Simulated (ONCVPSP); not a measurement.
# W: an ONCV potential and its near relatives, part 3 of 3

One potential is built and tested. Then a few of its settings are changed, to learn what that costs or gains.

ONCVPSP 4.0.1; first potential PBE, fully relativistic. Step numbers count through all parts.

**7. Variant: reference 5d4 6s1.75 6p0.25; p: nproj 2 → 1**

File W.dat:

```
# ATOM AND REFERENCE CONFIGURATION
# atsym  z   nc   nv     iexc    psfile
  W 74.00   12    3        4      upf
#
#   n    l    f
    1    0    2.00
    2    0    2.00
    2    1    6.00
    3    0    2.00
    3    1    6.00
    3    2   10.00
    4    0    2.00
    4    1    6.00
    4    2   10.00
    4    3   14.00
    5    0    2.00
    5    1    6.00
    5    2    4.00
    6    0    1.75
    6    1    0.25
#
# PSEUDOPOTENTIAL AND OPTIMIZATION
# lmax
    2
#
#   l,   rc,      ep,       ncon, nbas, qcut
    0    2.25    0.00    4    8    2.60
    1    2.80    0.00    4    8    3.00
    2    1.95    0.00    4    9    5.10
#
# LOCAL POTENTIAL
# lloc, lpopt,  rc(5),   dvloc0
    4    5    1.35    0.00
#
# VANDERBILT-KLEINMAN-BYLANDER PROJECTORs
# l, nproj, debl
    0    3    3.50
    1    1    3.90
    2    2    3.50
#
# MODEL CORE CHARGE
# icmod, fcfact, rcfact
    0    0.00    0.00
#
# LOG DERIVATIVE ANALYSIS
# epsh1, epsh2, depsh
   -2.00    5.00    0.02
#
# OUTPUT GRID
# rlmax, drl
    6.00    0.01
#
# TEST CONFIGURATIONS
# ncnf
    4
# nvcnf
#   n    l    f
    3
    5    2    4.00
    6    0    2.00
    6    1    0.00
#
    3
    5    2    4.00
    6    0    1.00
    6    1    0.00
#
    3
    5    2    4.00
    6    0    0.00
    6    1    0.00
#
    3
    5    2    5.00
    6    0    0.00
    6    1    0.00
#
```

Run with:

```console
oncvpspr.x < W.dat > W.out
```

The output, W.out (without the consistency checks and plot data):

```text
ONCVPSP  (Optimized Norm-Conservinng Vanderbilt PSeudopotential)
relativistic version 4.0.1

#   n    l    f        energy (Ha)
    1    0    2.00    -2.5504160D+03
    2    0    2.00    -4.3989762D+02
    2    1    6.00    -3.7089746D+02    -4.2061521D+02
    3    0    2.00    -1.0131557D+02
    3    1    6.00    -8.1987941D+01    -9.2738924D+01
    3    2   10.00    -6.5231296D+01    -6.7568894D+01
    4    0    2.00    -2.0912552D+01
    4    1    6.00    -1.4865869D+01    -1.7357125D+01
    4    2   10.00    -8.5734334D+00    -9.0323811D+00
    4    3   14.00    -1.1957031D+00    -1.2779234D+00
    5    0    2.00    -2.9143976D+00
    5    1    6.00    -1.5020681D+00    -1.8628978D+00
    5    2    4.00    -1.6791120D-01    -1.9492765D-01
    6    0    1.75    -2.2037640D-01
    6    1    0.25    -5.3261654D-02    -7.1350689D-02

Reference configufation results
  iterations    32
  all-electron total energy (Ha)   -1.61658338D+04

Begin loop to  construct optimized pseudo wave functions
and semi-local pseudopoentials for all angular momenta

   Wellstate for l =  0  n =  8 kap= -1
     eigenvalue =   3.2796
     asymptotic potential =   3.7796
     half-point radius =  3.5896

   Wellstate for l =  0  n = 10 kap= -1
     eigenvalue =   6.7796
     asymptotic potential =   7.2796
     half-point radius =  3.9952

Calculating optimized projector #   1

 for l=   0

    Fraction of norm inside rc  0.204557
    Optimizing pswf for qcut=   2.60 a_B^-1,  ecut=   3.38 Ha
    Residual kinetic energy error=  7.80D-04 Ha

    Energy error per electron        Cutoff
         Ha          eV             Ha
         0.01000     0.27211        2.08
         0.00100     0.02721        3.33
         0.00010     0.00272       20.42
         0.00001     0.00027       35.34

Calculating optimized projector #   2

 for l=   0

    Fraction of norm inside rc  0.140119
    Optimizing pswf for qcut=   2.60 a_B^-1,  ecut=   3.38 Ha
    Residual kinetic energy error=  3.55D-01 Ha

    Energy error per electron        Cutoff
         Ha          eV             Ha
         0.01000     0.27211       11.92
         0.00100     0.02721       31.18
         0.00010     0.00272       47.78
         0.00001     0.00027       64.61

Calculating optimized projector #   3

 for l=   0

    Fraction of norm inside rc  0.103069
    Optimizing pswf for qcut=   2.60 a_B^-1,  ecut=   3.38 Ha
    Residual kinetic energy error=  1.01D+00 Ha

    Energy error per electron        Cutoff
         Ha          eV             Ha
         0.01000     0.27211       53.23
         0.00100     0.02721       62.36
         0.00010     0.00272       78.59
         0.00001     0.00027      113.21

Calculating optimized projector #   1

 for l=   1

    Fraction of norm inside rc  0.109131
    Optimizing pswf for qcut=   2.99 a_B^-1,  ecut=   4.48 Ha
    Residual kinetic energy error=  1.26D-04 Ha

    Energy error per electron        Cutoff
         Ha          eV             Ha
         0.01000     0.27211        0.43
         0.00100     0.02721        1.81
         0.00010     0.00272        6.11
         0.00001     0.00027       24.88

Calculating optimized projector #   1

 for l=   1

    Fraction of norm inside rc  0.171520
    Optimizing pswf for qcut=   2.99 a_B^-1,  ecut=   4.48 Ha
    Residual kinetic energy error=  1.98D-05 Ha

    Energy error per electron        Cutoff
         Ha          eV             Ha
         0.01000     0.27211        0.72
         0.00100     0.02721        2.60
         0.00010     0.00272        3.74
         0.00001     0.00027        5.84

   Wellstate for l =  2  n =  7 kap= -3
     eigenvalue =   3.3321
     asymptotic potential =   3.8321
     half-point radius =  3.1906

Calculating optimized projector #   1

 for l=   2

    Fraction of norm inside rc  0.525897
    Optimizing pswf for qcut=   5.10 a_B^-1,  ecut=  13.03 Ha
    Residual kinetic energy error=  6.62D-04 Ha

    Energy error per electron        Cutoff
         Ha          eV             Ha
         0.01000     0.27211        9.61
         0.00100     0.02721       12.46
         0.00010     0.00272       35.15
         0.00001     0.00027       78.67

Calculating optimized projector #   2

 for l=   2

    Fraction of norm inside rc  0.167854
    Optimizing pswf for qcut=   5.10 a_B^-1,  ecut=  13.03 Ha
    Residual kinetic energy error=  6.19D-03 Ha

    Energy error per electron        Cutoff
         Ha          eV             Ha
         0.01000     0.27211       12.24
         0.00100     0.02721       21.15
         0.00010     0.00272       56.78
         0.00001     0.00027       96.66

   Wellstate for l =  2  n =  7 kap=  2
     eigenvalue =   3.3051

Calculating optimized projector #   1

 for l=   2

    Fraction of norm inside rc  0.564987
    Optimizing pswf for qcut=   5.10 a_B^-1,  ecut=  13.03 Ha
    Residual kinetic energy error=  9.62D-04 Ha

    Energy error per electron        Cutoff
         Ha          eV             Ha
         0.01000     0.27211       10.05
         0.00100     0.02721       13.27
         0.00010     0.00272       50.67
         0.00001     0.00027       80.66

Calculating optimized projector #   2

 for l=   2

    Fraction of norm inside rc  0.174936
    Optimizing pswf for qcut=   5.10 a_B^-1,  ecut=  13.03 Ha
    Residual kinetic energy error=  8.37D-03 Ha

    Energy error per electron        Cutoff
         Ha          eV             Ha
         0.01000     0.27211       12.71
         0.00100     0.02721       23.36
         0.00010     0.00272       65.36
         0.00001     0.00027       99.16

Construct Vanderbilt / Kleinmman-Bylander projectors

B matrix Hermiticity error, ll=  0  kap= -1
   1   2   -2.2092D-04
   1   3   -2.4969D-04
   2   3   -2.6497D-04

  Orthonormal projector coefficients  2.9322E+01  7.4669E+00  1.1466E+00

B matrix Hermiticity error, ll=  2  kap= -3
   1   2   -3.2826D-04

  Orthonormal projector coefficients  1.3438E+01  2.2189E+00

B matrix Hermiticity error, ll=  2  kap=  2
   1   2   -3.4563D-04

  Orthonormal projector coefficients -3.1615E+01  2.8156E+00

 Orthonormal scalar projector coefficients, l =  1
  1.9530E+00  1.2257E-02

 Orthonormal spin-orbit projector coefficients, l =  1
 -3.2204E-01  1.4866E-01

 Orthonormal scalar projector coefficients, l =  2
 -5.7672E+00  3.5220E+00  1.1882E-01  4.6904E-04

 Orthonormal spin-orbit projector coefficients, l =  2
  1.7675E+01  8.4930E-02  3.3126E-02 -1.0118E-02

Pseudoatom total energy   -7.247596

Diagnostic tests using Vanderbilt-Kleinman-Bylander pseudopotentials
  relativistic with J = L +/- 1/2 projectors

   l  kap   rcore       rmatch      e in        delta e    norm test   slope test

   0  -1   2.2544743   2.3229251  -0.2203764   0.0000000   1.0000228   1.0000167
   0  -1   2.2544743   2.3229251   3.2796236   0.0000285   1.0005021   1.0005021
   0  -1   2.2544743   2.3229251   6.7796236   0.0001369   1.0003243   1.0003243

   1  -2   2.8130055   2.8984144  -0.0532617   0.0000001   1.0000025   0.9999997
   1   1   2.8130055   2.8984144  -0.0713507   0.0000009   1.0000048   1.0000047

   2  -3   1.9529618   2.0122580  -0.1679112  -0.0000008   1.0000464   1.0000783
   2   2   1.9529618   2.0122580  -0.1949277   0.0000174   1.0000521   1.0000970
   2  -3   1.9529618   2.0122580   3.3320888   0.0000931   1.0002786   1.0002786
   2   2   1.9529618   2.0122580   3.3085119   0.0001291   1.0004148   1.0004148

Diagnostic tests using Vanderbilt-Kleinman-Bylander pseudopotentials
  relativistic with scalar and spin-orbit non-local projectors

   l  kap   rcore       rmatch      e in        delta e    norm test   slope test

   0  -1   2.2544743   2.3229251  -0.2203764   0.0000000   1.0000228   1.0000167
   0  -1   2.2544743   2.3229251   3.2796236   0.0000285   1.0005021   1.0005021
   0  -1   2.2544743   2.3229251   6.7796236   0.0001369   1.0003243   1.0003243

   1  -2   2.8130055   2.8984144  -0.0532617   0.0000001   1.0000025   0.9999997
   1   1   2.8130055   2.8984144  -0.0713507   0.0000009   1.0000048   1.0000047

   2  -3   1.9529618   2.0122580  -0.1679112   0.0007746   1.0004576   1.0049567
   2   2   1.9529618   2.0122580  -0.1949277  -0.0012596   0.9995528   0.9938011
   2  -3   1.9529618   2.0122580   3.3320888   0.0002095   1.0001689   1.0001689
   2   2   1.9529618   2.0122580   3.3085119  -0.0002545   1.0006276   1.0006276

Ghost test for J = L + 1/2

 Testing for bound ghosts
   n   l    E NL Schr. Eq   E Basis Diag.   E Cutoff

   1   0       -0.220376       -0.213432     68.07

       1                       -2.449585     27.79  WARNING - GHOST(-)
   2   1       -0.053262       -0.038499     27.79

   3   2       -0.167912       -0.163698    116.11

 Testing for highly-localized positive-energy ghosts
       l    <radius>/rc     E Basis Diag.   E Cutoff

       0        0.317643        2.971782     68.07  WARNING - GHOST(+)

       0        0.937553        9.461874     68.07  WARNING - GHOST(+)

       0        0.959205       20.408935     68.07  WARNING - GHOST(+)

       0        0.678085       58.981638     68.07  WARNING - GHOST(+)

       2        0.719246       23.958012    116.11  WARNING - GHOST(+)

Ghost test for J = L - 1/2

 Testing for bound ghosts
   n   l    E NL Schr. Eq   E Basis Diag.   E Cutoff

   1   0       -0.220376       -0.213432     68.07

       1                       -2.249458     27.79  WARNING - GHOST(-)
   2   1       -0.071350       -0.062024     27.79

       2                      -11.391558    116.11  WARNING - GHOST(-)
   3   2       -0.194910       -0.191780    116.11

 Testing for highly-localized positive-energy ghosts
       l    <radius>/rc     E Basis Diag.   E Cutoff

       0        0.317643        2.971782     68.07  WARNING - GHOST(+)

       0        0.937553        9.461874     68.07  WARNING - GHOST(+)

       0        0.959205       20.408935     68.07  WARNING - GHOST(+)

       0        0.678085       58.981638     68.07  WARNING - GHOST(+)

Test configuration 0

   n   l kap    f        eae           eps        diff
   1   0  -1  2.0000-2550.41602987
   2   0  -1  2.0000 -439.89761790
   2   1  -2  4.0000 -370.89745856
   2   1   1  2.0000 -420.61520787
   3   0  -1  2.0000 -101.31557244
   3   1  -2  4.0000  -81.98794093
   3   1   1  2.0000  -92.73892387
   3   2  -3  6.0000  -65.23129584
   3   2   2  4.0000  -67.56889414
   4   0  -1  2.0000  -20.91255197
   4   1  -2  4.0000  -14.86586887
   4   1   1  2.0000  -17.35712495
   4   2  -3  6.0000   -8.57343342
   4   2   2  4.0000   -9.03238114
   4   3  -4  8.0000   -1.19570311
   4   3   3  6.0000   -1.27792337
   5   0  -1  2.0000   -2.91439758
   5   1  -2  4.0000   -1.50206814
   5   1   1  2.0000   -1.86289780
   5   2  -3  2.4000   -0.16791120   -0.16791196   -7.65E-07
   5   2   2  1.6000   -0.19492765   -0.19491023    1.74E-05
   6   0  -1  1.7500   -0.22037640   -0.22037637    3.28E-08
   6   1  -2  0.1667   -0.05326165   -0.05326158    7.57E-08
   6   1   1  0.0833   -0.07135069   -0.07134975    9.43E-07

    Total energies and differences
      AE_ref= -1.61658338E+04  AE_tst= -1.61658338E+04  dif=  0.00E+00
      PS_ref= -7.24759589E+00  PS_tst= -7.24759589E+00  dif=  1.51E-14
      PSP excitation error= -1.51E-14

Test configuration 1

   n   l kap    f        eae           eps        diff
   1   0  -1  2.0000-2550.40058595
   2   0  -1  2.0000 -439.88247701
   2   1  -2  4.0000 -370.88232281
   2   1   1  2.0000 -420.60005614
   3   0  -1  2.0000 -101.30038078
   3   1  -2  4.0000  -81.97274974
   3   1   1  2.0000  -92.72373448
   3   2  -3  6.0000  -65.21612375
   3   2   2  4.0000  -67.55372411
   4   0  -1  2.0000  -20.89733444
   4   1  -2  4.0000  -14.85066119
   4   1   1  2.0000  -17.34191142
   4   2  -3  6.0000   -8.55824513
   4   2   2  4.0000   -9.01718974
   4   3  -4  8.0000   -1.18052063
   4   3   3  6.0000   -1.26274063
   5   0  -1  2.0000   -2.89914848
   5   1  -2  4.0000   -1.48675416
   5   1   1  2.0000   -1.84759881
   5   2  -3  2.4000   -0.15439274   -0.15432497    6.78E-05
   5   2   2  1.6000   -0.18115084   -0.18104175    1.09E-04
   6   0  -1  2.0000   -0.21012278   -0.21017127   -4.85E-05
   6   1  -2  0.0000   -0.04560699   -0.04560699    0.00E+00
   6   1   1  0.0000   -0.06318342   -0.06318342    0.00E+00

    Total energies and differences
      AE_ref= -1.61658338E+04  AE_tst= -1.61658737E+04  dif= -3.99E-02
      PS_ref= -7.24759589E+00  PS_tst= -7.28754677E+00  dif= -4.00E-02
      PSP excitation error=  4.54E-06

Test configuration 2

   n   l kap    f        eae           eps        diff
   1   0  -1  2.0000-2550.67762703
   2   0  -1  2.0000 -440.15724670
   2   1  -2  4.0000 -371.15712075
   2   1   1  2.0000 -420.87500684
   3   0  -1  2.0000 -101.57528561
   3   1  -2  4.0000  -82.24765849
   3   1   1  2.0000  -92.99864163
   3   2  -3  6.0000  -65.49089778
   3   2   2  4.0000  -67.82848913
   4   0  -1  2.0000  -21.17232265
   4   1  -2  4.0000  -15.12559155
   4   1   1  2.0000  -17.61687971
   4   2  -3  6.0000   -8.83304822
   4   2   2  4.0000   -9.29201404
   4   3  -4  8.0000   -1.45525890
   4   3   3  6.0000   -1.53748002
   5   0  -1  2.0000   -3.17411888
   5   1  -2  4.0000   -1.76271931
   5   1   1  2.0000   -2.12315492
   5   2  -3  2.4000   -0.41968470   -0.41899405    6.91E-04
   5   2   2  1.6000   -0.44827350   -0.44759925    6.74E-04
   6   0  -1  1.0000   -0.44765479   -0.44688372    7.71E-04
   6   1  -2  0.0000   -0.24249394   -0.24249394    0.00E+00
   6   1   1  0.0000   -0.27143694   -0.27143694    0.00E+00

    Total energies and differences
      AE_ref= -1.61658338E+04  AE_tst= -1.61655470E+04  dif=  2.87E-01
      PS_ref= -7.24759589E+00  PS_tst= -6.96109404E+00  dif=  2.87E-01
      PSP excitation error=  2.13E-04

Test configuration 3

psatom_r: WARNING lschvkbb convergence error n,l,kap,iter=   2   1  -2

ea(ii),et,emin,emax -6.280319E-02 -6.908351E-02 -6.908351E-02 -6.908351E-02
run_config_r: WARNING for fully non-local PS atom,
 WARNING no output for configuration 4

Test configuration 4

   n   l kap    f        eae           eps        diff
   1   0  -1  2.0000-2550.59074293
   2   0  -1  2.0000 -440.06598086
   2   1  -2  4.0000 -371.06590543
   2   1   1  2.0000 -420.78406728
   3   0  -1  2.0000 -101.48500619
   3   1  -2  4.0000  -82.15739400
   3   1   1  2.0000  -92.90833290
   3   2  -3  6.0000  -65.40026372
   3   2   2  4.0000  -67.73781770
   4   0  -1  2.0000  -21.08209985
   4   1  -2  4.0000  -15.03517305
   4   1   1  2.0000  -17.52660165
   4   2  -3  6.0000   -8.74231930
   4   2   2  4.0000   -9.20134683
   4   3  -4  8.0000   -1.36468793
   4   3   3  6.0000   -1.44687763
   5   0  -1  2.0000   -3.08522460
   5   1  -2  4.0000   -1.68100626
   5   1   1  2.0000   -2.03781898
   5   2  -3  3.0000   -0.36274302   -0.36005721    2.69E-03
   5   2   2  2.0000   -0.38909305   -0.38636052    2.73E-03
   6   0  -1  0.0000   -0.41536552   -0.41536552    0.00E+00
   6   1  -2  0.0000   -0.22359429   -0.22359429    0.00E+00
   6   1   1  0.0000   -0.24935625   -0.24935625    0.00E+00

    Total energies and differences
      AE_ref= -1.61658338E+04  AE_tst= -1.61655174E+04  dif=  3.16E-01
      PS_ref= -7.24759589E+00  PS_tst= -6.93090652E+00  dif=  3.17E-01
      PSP excitation error= -3.15E-04
```

Run time: 5.2 s. Hardware: 1 thread, shared host.

1 test gave no usable energy difference (5d4 6s0 6p0).

Excitation and ionisation energies from 5d4 6s1.75 6p0.25, with the error of the potential.

| valence configuration | charge | ΔE all-electron (eV) | error AE − PS (meV) |
| --- | --- | --- | --- |
| 5d4 6s2 6p0 | 0 | -1.087 | +0.1 |
| 5d4 6s1 6p0 | +1 | 7.802 | +5.8 |
| 5d5 6s0 6p0 | +1 | 8.609 | -8.6 |

Against the first potential, the loose cutoff stays at 13 Ha, the largest error in the tests that it solved is -8.6 meV (5d5 6s0 6p0) and a bound ghost stands, in more channels than before (p3/2, p1/2, d3/2).

**8. Results**

What follows sums up all 3 parts.

Cutoffs, loose and tight: the cutoffs (Ha) at which the residual kinetic energy of the hardest occupied pseudo-wave falls to 1 and 0.1 mHa per electron; empty and scattering waves don't count. The number of plane waves in a given cell goes as the cutoff to the power 3/2; it is given for the loose cutoff, relative to the first potential. Test errors are all-electron less pseudo; runs with another core, reference, functional or relativity have tests of their own. The phase difference is the largest within 0.5 Ha of zero, over the channels with partial waves.

```csv
change,outcome,"cutoff, loose","cutoff, tight","plane waves, relative",bound ghosts,largest test error (meV),phase difference near zero (rad)
first potential,generated,13 Ha,51 Ha,1.00,d3/2,+3.3 (2 tests unsolved),0.055
"p: rc 2.8 → 3.9 bohr, nproj 2 → 1",generated,13 Ha,51 Ha,1.00,"p3/2, p1/2, d3/2",+4.0 (2 tests unsolved),0.014
reference 5d4 6s1.75 6p0.25; p: nproj 2 → 1,generated,13 Ha,51 Ha,0.99,"p3/2, p1/2, d3/2",-8.6 (1 test unsolved),0.042
```

3 of the potentials share the lowest cutoff, 13 Ha. 3 of the 3 potentials written have a bound ghost.

The first potential by itself. A bound ghost (d3/2) makes it unfit for use: electrons can fall into a state that the atom doesn't have. The worst unpolarised test, 5d4 6s2 6p0, is off by 3.3 meV on 4.5 eV; by total energies transferability rates as very good where solved. Atomic tests can pass in spite of a ghost, since they solve only for the levels asked. Of the tests 2 gave no usable energy difference, which is a warning in itself.
